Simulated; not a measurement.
# Ti3Te2Se2: one candidate of a structure search, part 3 of 3

Aim: relax a trial structure of Ti3Te2Se2 and see where it ends.

DFT PBE, scalar-relativistic, plane waves, PAW. Earlier steps stand in the parts before.

## (4) Relaxation on the finer mesh

The end of the coarse run is made exact in the group found at a tolerance of 0.06 Å and reduced to its primitive cell.

Input file input.yaml:

```yaml
crystal:
  lattice:
    - [5.4693663159, 0.0, 0.0]
    - [0.0, 5.4693663159, 0.0]
    - [0.0, 0.0, 9.6576838945]
  atoms:
    - { symbol: Ti, position: [0.0, 0.0, 0.2500791389], spin: -1.48 }
    - { symbol: Ti, position: [0.0, 0.0, 0.7499208611], spin: -1.48 }
    - { symbol: Ti, position: [0.5, 0.5, 0.5], spin: 2.83 }
    - { symbol: Te, position: [0.5, 0.0, 0.0] }
    - { symbol: Te, position: [0.0, 0.5, 0.0] }
    - { symbol: Se, position: [0.0, 0.0, 0.5] }
    - { symbol: Se, position: [0.0, 0.0, 0.0] }
basis:
  ecutwfc: 420
kpoints:
  mp_grid: { grid: [8, 8, 4] }
hamiltonian:
  xc: pbe
scf:
  occupations: { method: gaussian, width: 0.1 }
output:
  forces: true
  stress: true
  eigenvalues: true
  populations: true
magnetization:
  spin_polarized: true
relax:
  adjacent_minimum: "off"
  f_tol: 0.01
  max_steps: 80
  cell: { stress_tol: 0.05 }
```

The run is started by

```
$ dft run input.yaml --threads 1 --pin off --max-ram 2560MiB --backend cpu --events-out ev --progress --plain --runs-dir out
```

Output:

```text
Warning: where an SCF of this run starts from atoms to list the orders of its open shells, Ti (site 2, from 0) starts with 2.00 μB on its 3d shell, in the place of the 2.83 μB that the deck gives it: its open shells can hold no more by Hund's first rule. To start from spheres of the given moment, type scf.initial_density.shell_occupations: []
Warning: RAYON_NUM_THREADS=1 ignored (pool sized by the plan → 1); use --threads N
Engine: dft, x86_64-unknown-linux-gnu
Pseudopotentials: kind: paw
Pseudopotential: Ti, paw, valence charge 12, recommended cutoff 420 eV (normal), Ti.paw
Pseudopotential: Te, paw, valence charge 16, recommended cutoff 420 eV (normal), Te.paw
Pseudopotential: Se, paw, valence charge 16, recommended cutoff 420 eV (normal), Se.paw
Functional definition: PBE
  parameter kappa = 0.804
  parameter beta = 0.06672455060314922
  exchange = pbe_x(kappa = kappa, mu = beta*pi^2/3)
  correlation = pbe_c(beta = beta)
Crystal: 7 atoms, lattice volume = 288.900 Å³
Basis set: ecut = 420 eV, 5629 PW (Γ), exchange–correlation on 80×80×144 points (8 copies of the dense FFT grid, shifted against one another)
Bands: 64, of which v1, the nominal top of the filled ones, is band 50 counted from 1 (49 counted from 0)
Symmetry: 16 space group operations
Space group: P4/mmm (ITA 123), of the structure as read, at distance tolerance 6.6e-5 Å
Magnetic group: BNS 123.339 (UNI 999), of the structure as read, at distance tolerance 6.6e-5 Å
k-points: 45 of 256
Non-local potential: Ti, projectors of the file, l = 0: 3, l = 1: 2, l = 2: 3, l = 3: 1
Non-local potential: Te, projectors of the file, l = 0: 2, l = 1: 2, l = 2: 2, l = 3: 2
Non-local potential: Se, projectors of the file, l = 0: 2, l = 1: 2, l = 2: 3, l = 3: 1
PAW form: soft (Blöchl's): semilocal exchange-correlation on the pseudo side does not see the compensation charge
PAW one-centre angular grid: Ti, 590 points (default); XC on 64 Gauss nodes
PAW one-centre angular grid: Te, 590 points (default); XC on 64 Gauss nodes
PAW one-centre angular grid: Se, 590 points (default); XC on 64 Gauss nodes
Initial density: superposition of atomic densities (chi_scale 0.1, normalization cell, long waves kept (reshape's long-wave potential 0.19 eV rms))
Starting moments: Σ|m| = 5.79 μB on 3 of 7 sites
Initial wavefunctions: pseudopotential atomic-orbital guess
Functional: x = pbe(κ = 0.804, μ = 0.2195149727645171), c = pbe(β = 0.06672455060314922)
SCF iter   1: F=—  HF=-32390.299809 eV  |F-HF|=—  |Δ(HF+E_count)|=         —  Δρ=3.91e-2 (↑3.91e-2 ↓2.84e-2)  dr2=2.01e1  dr2_m=6.52e-1  M=-0.473 μB ∫|m|=6.618 μB  β_m=0.30  ethr=3.10e-3  ⟨swp⟩=6.2  Hψ=22592  notcnv=0
Mixer restart at iter 1: flushing history
preconditioner: auto → Kerker (q_TF=auto, 2.286 Å⁻¹)  [metal: Δε(μ)=0.004 eV  Ē_g=5.116 eV  σ=0.100 eV  W_gap=0.02  n_scr=54 (ndim 8)  ℏωp=13.1 eV  f_vac=0.146  D(μ)=25.45/eV (n_scr^D=312)]
spin=Collinear: Kerker preconditioning applied to the charge; magnetization (m = ρ↑ − ρ↓) channel mixes plain (no charge-response kernel on spin).
SCF iter   2: F=—  HF=-32390.649922 eV  |F-HF|=—  |Δ(HF+E_count)|=   3.50e-1  Δρ=2.32e-2 (↑2.32e-2 ↓1.68e-2)  dr2=7.20e0  dr2_m=2.50e-1  M=-0.539 μB ∫|m|=6.718 μB  β_m=0.48  ethr=3.10e-3  ⟨swp⟩=3.0  Hψ=12849  notcnv=0  defer=189
SCF iter   3: F=—  HF=-32390.380668 eV  |F-HF|=—  |Δ(HF+E_count)|=   2.69e-1  Δρ=7.54e-3 (↑6.51e-3 ↓7.54e-3)  dr2=4.31e-1  dr2_m=3.56e-2  M=-0.613 μB ∫|m|=6.885 μB  β_m=0.63  ethr=3.10e-3  ⟨swp⟩=3.1  Hψ=11547  notcnv=0  defer=323
SCF iter   4: F=—  HF=-32390.372539 eV  |F-HF|=—  |Δ(HF+E_count)|=   8.13e-3  Δρ=4.92e-3 (↑3.98e-3 ↓4.92e-3)  dr2=1.43e-1  dr2_m=2.38e-2  M=-0.664 μB ∫|m|=6.937 μB  β_m=0.81  ethr=4.31e-4  ⟨swp⟩=2.8  Hψ=9211  notcnv=0  defer=501
SCF iter   5: F=—  HF=-32390.439688 eV  |F-HF|=—  |Δ(HF+E_count)|=         —  Δρ=2.39e-3 (↑1.26e-3 ↓2.39e-3)  dr2=3.12e-2  dr2_m=3.49e-3  M=-0.628 μB ∫|m|=6.996 μB  β_m=0.81  ethr=1.43e-4  ⟨swp⟩=2.2  Hψ=8996  notcnv=0  defer=501
SCF iter   6: F=—  HF=-32390.449077 eV  |F-HF|=—  |Δ(HF+E_count)|=   9.39e-3  Δρ=1.14e-3 (↑7.54e-4 ↓1.14e-3)  dr2=7.16e-3  dr2_m=1.19e-3  M=-0.619 μB ∫|m|=7.057 μB  β_m=0.91  ethr=3.12e-5  ⟨swp⟩=2.0  Hψ=9224  notcnv=0  defer=540
SCF iter   7: F=—  HF=-32390.455052 eV  |F-HF|=—  |Δ(HF+E_count)|=   5.97e-3  Δρ=6.65e-4 (↑6.65e-4 ↓6.55e-4)  dr2=4.39e-3  dr2_m=4.52e-4  M=-0.565 μB ∫|m|=7.090 μB  β_m=0.79  ethr=7.16e-6  ⟨swp⟩=2.1  Hψ=10112  notcnv=0  defer=535
SCF iter   8: F=—  HF=-32390.455337 eV  |F-HF|=—  |Δ(HF+E_count)|=   2.86e-4  Δρ=1.99e-4 (↑1.99e-4 ↓1.96e-4)  dr2=6.00e-4  dr2_m=3.44e-5  M=-0.578 μB ∫|m|=7.099 μB  β_m=0.89  ethr=4.39e-6  ⟨swp⟩=2.0  Hψ=8265  notcnv=0  defer=539
SCF iter   9: F=—  HF=-32390.455736 eV  |F-HF|=—  |Δ(HF+E_count)|=   3.98e-4  Δρ=1.58e-4 (↑1.58e-4 ↓1.02e-4)  dr2=4.21e-4  dr2_m=1.81e-5  M=-0.585 μB ∫|m|=7.097 μB  β_m=0.95  ethr=6.00e-7  ⟨swp⟩=2.0  Hψ=9866  notcnv=0  defer=539
SCF iter  10: F=—  HF=-32390.455903 eV  |F-HF|=—  |Δ(HF+E_count)|=   1.67e-4  Δρ=1.19e-4 (↑1.19e-4 ↓6.20e-5)  dr2=2.38e-4  dr2_m=7.52e-6  M=-0.583 μB ∫|m|=7.098 μB  β_m=0.81  ethr=4.21e-7  ⟨swp⟩=2.0  Hψ=9993  notcnv=0  defer=541
SCF iter  11: F=—  HF=-32390.455895 eV  |F-HF|=—  |Δ(HF+E_count)|=   8.32e-6  Δρ=4.65e-5 (↑4.62e-5 ↓4.65e-5)  dr2=5.44e-5  dr2_m=2.19e-6  M=-0.579 μB ∫|m|=7.101 μB  β_m=0.90  ethr=2.38e-7  ⟨swp⟩=2.0  Hψ=9932  notcnv=0  defer=542
SCF iter  12: F=—  HF=-32390.455911 eV  |F-HF|=—  |Δ(HF+E_count)|=   1.63e-5  Δρ=2.97e-5 (↑2.97e-5 ↓2.04e-5)  dr2=1.37e-5  dr2_m=7.78e-7  M=-0.581 μB ∫|m|=7.101 μB  β_m=0.95  ethr=5.44e-8  ⟨swp⟩=2.0  Hψ=7885  notcnv=0  defer=540
SCF iter  13: F=—  HF=-32390.455916 eV  |F-HF|=—  |Δ(HF+E_count)|=   5.02e-6  Δρ=1.70e-5 (↑1.70e-5 ↓1.25e-5)  dr2=2.59e-6  dr2_m=2.02e-7  M=-0.581 μB ∫|m|=7.102 μB  β_m=0.98  ethr=1.37e-8  ⟨swp⟩=2.0  Hψ=7365  notcnv=0  defer=540
SCF iter  14: F=—  HF=-32390.455918 eV  |F-HF|=—  |Δ(HF+E_count)|=   1.76e-6  Δρ=7.31e-6 (↑7.31e-6 ↓5.74e-6)  dr2=7.14e-7  dr2_m=2.41e-8  M=-0.581 μB ∫|m|=7.102 μB  β_m=0.99  ethr=2.59e-9  ⟨swp⟩=2.0  Hψ=10081  notcnv=0  defer=540
SCF iter  15: F=—  HF=-32390.455918 eV  |F-HF|=—  |Δ(HF+E_count)|=   6.89e-7  Δρ=1.03e-5 (↑7.57e-6 ↓1.03e-5)  dr2=8.98e-7  dr2_m=9.69e-8  M=-0.581 μB ∫|m|=7.102 μB  β_m=0.87  ethr=7.14e-10  ⟨swp⟩=2.2  Hψ=10307  notcnv=0  defer=540
SCF iter  16: F=—  HF=-32390.455919 eV  |F-HF|=—  |Δ(HF+E_count)|=   1.93e-7  Δρ=4.48e-6 (↑4.36e-6 ↓4.48e-6)  dr2=3.01e-7  dr2_m=2.23e-8  M=-0.581 μB ∫|m|=7.102 μB  β_m=0.94  ethr=7.14e-10  ⟨swp⟩=2.0  Hψ=9541  notcnv=0  defer=540
SCF iter  17: F=—  HF=-32390.455919 eV  |F-HF|=—  |Δ(HF+E_count)|=   9.58e-8  Δρ=1.62e-6 (↑1.62e-6 ↓1.27e-6)  dr2=5.24e-8  dr2_m=1.90e-9  M=-0.581 μB ∫|m|=7.102 μB  β_m=0.97  ethr=3.01e-10  ⟨swp⟩=2.0  Hψ=8067  notcnv=0  defer=540
SCF iter  18: F=-32390.455919 eV  HF=-32390.455919 eV  |F-HF|=5.37e-8  |Δ(HF+E_count)|=   3.08e-8  Δρ=2.85e-6 (↑2.85e-6 ↓5.19e-7)  dr2=7.28e-8  dr2_m=5.15e-9  M=-0.581 μB ∫|m|=7.102 μB  ethr=5.24e-11  ⟨swp⟩=9.9  Hψ=24475  notcnv=0
SCF 1 converged in 18 iterations: F = -32390.455919 eV  dr2 = 7.28e-8
relax step   1: F+E_penalty+E_count = -32390.45591868 eV  Δ(F+E_penalty+E_count) = +0.000e0 eV  max|allowed force component| = 2.254e-1 eV/Å  Δτ_max = 0.0000 Å  P = -0.085 GPa  Ω = 288.900 Å³  (18 SCF iters, dr2 threshold 1.00e-7 eV, accepted)
[... 20 lines left out ...]
relax step   2: F+E_penalty+E_count = -32390.46319588 eV  Δ(F+E_penalty+E_count) = -7.277e-3 eV  max|allowed force component| = 6.716e-2 eV/Å  Δτ_max = 0.0127 Å  P = +0.055 GPa  Ω = 288.705 Å³  energy of the carried Pulay correction = +1.616e-5 eV  (12 SCF iters, dr2 threshold 7.00e-7 eV, accepted)
[... 21 lines left out ...]
relax step   3: F+E_penalty+E_count = -32390.46441867 eV  Δ(F+E_penalty+E_count) = -1.223e-3 eV  max|allowed force component| = 1.574e-2 eV/Å  Δτ_max = 0.0064 Å  P = +0.030 GPa  Ω = 290.065 Å³  energy of the carried Pulay correction = -9.662e-5 eV  (14 SCF iters, dr2 threshold 2.82e-7 eV, accepted)
[... 14 lines left out ...]
relax step   4: F+E_penalty+E_count = -32390.46443742 eV  Δ(F+E_penalty+E_count) = -1.875e-5 eV  max|allowed force component| = 9.756e-4 eV/Å  Δτ_max = 0.0010 Å  P = -0.001 GPa  Ω = 290.382 Å³  energy of the carried Pulay correction = -1.228e-4 eV  (9 SCF iters, dr2 threshold 1.55e-8 eV, accepted)
[... 18 lines left out ...]
relax step   5: F+E_penalty+E_count = -32390.46457499 eV  Δ(F+E_penalty+E_count) = -1.376e-4 eV  max|allowed force component| = 9.796e-4 eV/Å  Δτ_max = 0.0000 Å  P = -0.001 GPa  Ω = 290.382 Å³  stress off target by 2.75e-3 GPa  SCF on the basis re-selected at this cell (its energy is not comparable with the rows above)  (14 SCF iters)
basis re-selected at this cell: Δ(F+E_penalty+E_count) = -1.376e-4 eV, ΔP = -0.000 GPa vs the last step (what re-selecting the basis moved, of the pressure what is left beyond the Pulay correction that the steps carried, after the strain that the cell walked since its last selection, with what the two solves' SCF thresholds leave and, on support functions, any second-order correction that the steps lacked; it is no measure of the basis error at this ecutwfc). This SCF's stress stands 2.75e-3 GPa from its target on what of the cell is left free (relax.cell.stress_tol is 5.00e-2 GPa) and its largest allowed force component is 9.80e-4 eV/Å (relax.f_tol is 1.00e-2 eV/Å): within both
SCF converged after 14 iterations
Magnetization: -0.4490 μB (49.7755 up, 50.2245 down)
Absolute magnetization: 7.0707 μB (∫|ρ↑−ρ↓|, with the PAW one-centre terms)
Spin contamination: 3.0360 ħ² per cell (⟨S²⟩ above its minimum at these occupations)
Per-site moments (μB) at R_I (Å): [(-1.2813650599487683, 0.9834141953166525), (-1.2813650599487698, 0.9834141953166535), (2.5785992407375264, 1.6037744086029366), (0.07377457343187255, 1.1340397598165812), (0.07377457343187238, 1.1340397598165812), (0.0618238761929203, 0.997631497855833), (0.05389608447278465, 0.9834141953166525)]
Free energy (F): -32390.464575 eV
Harris-Foulkes:  -32390.464575 eV  (|F-HF|=1.46e-11)
Internal energy: -32390.406195 eV  (E = F + TS)
E sigma→0 (E₀):  -32390.435385 eV
Entropy (-TS):   -0.058380 eV (-8.340 meV/atom)
Fermi energy:    4.607368 eV
--- Per-component energies (eV) ---
  E_band       = -2345.621650
  E_kinetic    = 1408.647640
  E_local      = -15637.527453  (includes V_loc(G=0)·N_el)
  E_nonlocal   = -1769.683022
  E_hartree    = 7627.853490
  E_xc         = -740.088917
  E_vxc        = -757.527115  (∫ρ·V_xc dr)
  E_paw        = -16297.743856  (= ΣΔE_a)
  E_vpaw       = -845.237229  (= ΣTr[D̂ρ^β])
  E_aug_tail   = -0.001212  (compensation charges beyond the density's cutoff)
  E_ewald      = -6981.862865
  E_smearing   = -0.058380  (= −TS)
  E_closure    = -0.000000  (closes the sum)
  Σ components = -32390.464575   (vs F -32390.464575, Δ=0.00e0)
--- Forces (eV/Å), atoms counted from 1 ---
  atom   1  Ti     0.00000000     0.00000000    -0.00097964
  atom   2  Ti     0.00000000     0.00000000     0.00097964
  atom   3  Ti    -0.00000000    -0.00000000     0.00000000
  atom   4  Te     0.00000000    -0.00000000     0.00000000
  atom   5  Te    -0.00000000     0.00000000     0.00000000
  atom   6  Se    -0.00000000     0.00000000     0.00000000
  atom   7  Se    -0.00000000     0.00000000     0.00000000
  max |Σ_I F_I| component: 1.96e-29 eV/Å
--- Stress (GPa, compression-positive) ---
       -0.000213       0.000000       0.000000
        0.000000      -0.000213       0.000000
        0.000000       0.000000      -0.002750
  P = ⅓ Tr σ = -0.0011 GPa (-0.011 kbar)
--- Band table (eV; the first three rows and the last of 90) ---
  k-point 0 ↑: bands = ["-53.0898", "-51.8052", "-51.8042", "-44.3170", "-44.3115", "-44.2011", "-44.2011", "-44.1861", "-43.2953", "-43.2949", "-43.2617", "-43.2562", "-43.2562", "-32.2512", "-32.2454", "-32.2023", "-32.2023", "-32.1459", "-32.1371", "-31.9937", "-31.9937", "-31.9889", "-31.9863", "-29.4566", "-29.4566", "-29.3527", "-28.3748", "-28.3730", "-28.0055", "-28.0055", "-28.0048", "-28.0048", "-10.5673", "-8.4405", "-5.6577", "-5.0855", "-1.9273", "-1.9273", "-1.1020", "1.1372", "1.8371", "1.8371", "2.8400", "3.1418", "3.2002", "3.9176", "3.9176", "4.3265", "4.4330", "4.4330", "5.0804", "5.2526", "5.3304", "5.3304", "5.8029", "6.2580", "6.3505", "6.3546", "6.5033", "6.6345", "6.8074", "6.8074", "7.2317", "7.9878"]
[... 3 lines left out ...]
--- Relaxed structure (4 steps of the walk, 4 accepted, 1 SCFs on fresh bases) ---
  F+E_penalty+E_count = -32390.46457499 eV   max|allowed force component| = 9.796e-4 eV/Å   (the final SCF, on the basis selected at the relaxed cell)
  cell:  # Å, volume = 290.3817 Å³
    - [5.498374593050091, -2.3901202592860334e-34, 0.0]
    - [-3.1868270123813777e-34, 5.498374593050091, 0.0]
    - [0.0, 0.0, 9.605070027502963]
  atoms:
    - { symbol: Ti, position: [8.842559330414617e-36, -5.698538235156087e-37, 0.24820583359230683] }
    - { symbol: Ti, position: [-5.109034279795114e-37, -1.9650131845365748e-38, 0.7517941664076929] }
    - { symbol: Ti, position: [0.5, 0.5, 0.49999999999999994] }
    - { symbol: Te, position: [0.5, -1.6702612068560976e-36, 0.0] }
    - { symbol: Te, position: [-1.70170141780868e-35, 0.5, 0.0] }
    - { symbol: Se, position: [-2.4366163488253628e-36, 2.3187155577531665e-36, 0.49999999999999994] }
    - { symbol: Se, position: [2.4798466388851664e-35, 1.0807572514951201e-36, 0.0] }
--- Löwdin populations: 7 sites ---
  site symbol       q [e]    m [muB]
     0     Ti     11.3924    -1.9434
     1     Ti     11.3924    -1.9434
     2     Ti     11.5187     3.0134
     3     Te     16.2573     0.1369
     4     Te     16.2573     0.1369
     5     Se     16.6641     0.1116
     6     Se     16.0906     0.0939
  spilling = 0.004273 (of n_electrons = 100.000000)
```

Run time: 15 min. Hardware: 1 thread of Intel Xeon at 2.70GHz, shared host; peak memory 1.4 GiB.

The steps of the relaxation:

| step | E - E(step 1) (eV/cell) | largest force component (eV/Å) | pressure (GPa) | volume (Å³) |
| --- | --- | --- | --- | --- |
| 1 | 0.0000 | 0.2254 | -0.09 | 288.90 |
| 2 | -0.0073 | 0.0672 | 0.05 | 288.71 |
| 3 | -0.0085 | 0.0157 | 0.03 | 290.07 |
| 4 | -0.0085 | 0.0010 | 0.00 | 290.38 |
| 5 | -0.0087 | 0.0010 | 0.00 | 290.38 |

Step 1 is the start. Step 5 repeats the geometry before it on a plane-wave basis chosen anew for that cell, so its energy need not be comparable with the rows above.

|  | before | after | change |
| --- | --- | --- | --- |
| a (Å) | 5.469 | 5.498 | +0.5 % |
| b (Å) | 5.469 | 5.498 | +0.5 % |
| c (Å) | 9.658 | 9.605 | -0.5 % |
| volume (Å³/atom) | 41.27 | 41.48 | +0.5 % |
| shortest distance (Å) | 2.414 | 2.384 | -1.2 % |
| space group (0.01 Å) | P4/mmm | P4/mmm | same |

The run keeps the 16 symmetry operations of the start, so it could not have lowered the symmetry.

By site:

| atom | moment in the atom's sphere (μB) | Löwdin electrons |
| --- | --- | --- |
| Ti1 | -1.28 | 11.39 |
| Ti2 | -1.28 | 11.39 |
| Ti3 | 2.58 | 11.52 |
| Te4 | 0.07 | 16.26 |
| Te5 | 0.07 | 16.26 |
| Se6 | 0.06 | 16.66 |
| Se7 | 0.05 | 16.09 |

The Löwdin counts miss 0.43 of the 100 electrons, which the atomic orbitals do not span, so they are no charges.

## (5) Results

This closing draws on all 3 parts. Changes of volume or cell count from the first structure of part 1.

| quantity | value |
| --- | --- |
| symmetry at the end (tolerance 0.05 Å) | space group P4/mmm (No. 123) |
| conventional cell | a = 5.498 Å, b = 5.498 Å, c = 9.605 Å, α = 90.00°, β = 90.00°, γ = 90.00° |
| volume | 41.48 Å³/atom |
| energy over the elements | +0.95 eV/atom |
| gap on the mesh | none (metal) |
| total moment | -0.45 μB/cell |

What this shows: The space group P4/mmm (No. 123) is kept, and the volume per atom grows by 73.9 % from the first guess. With a positive formation energy it can't be a ground state. No finished test with a distortion of lower symmetry is shown, so the end may be a saddle point. The runs treat Te without spin-orbit coupling. Other magnetic orders were not searched.
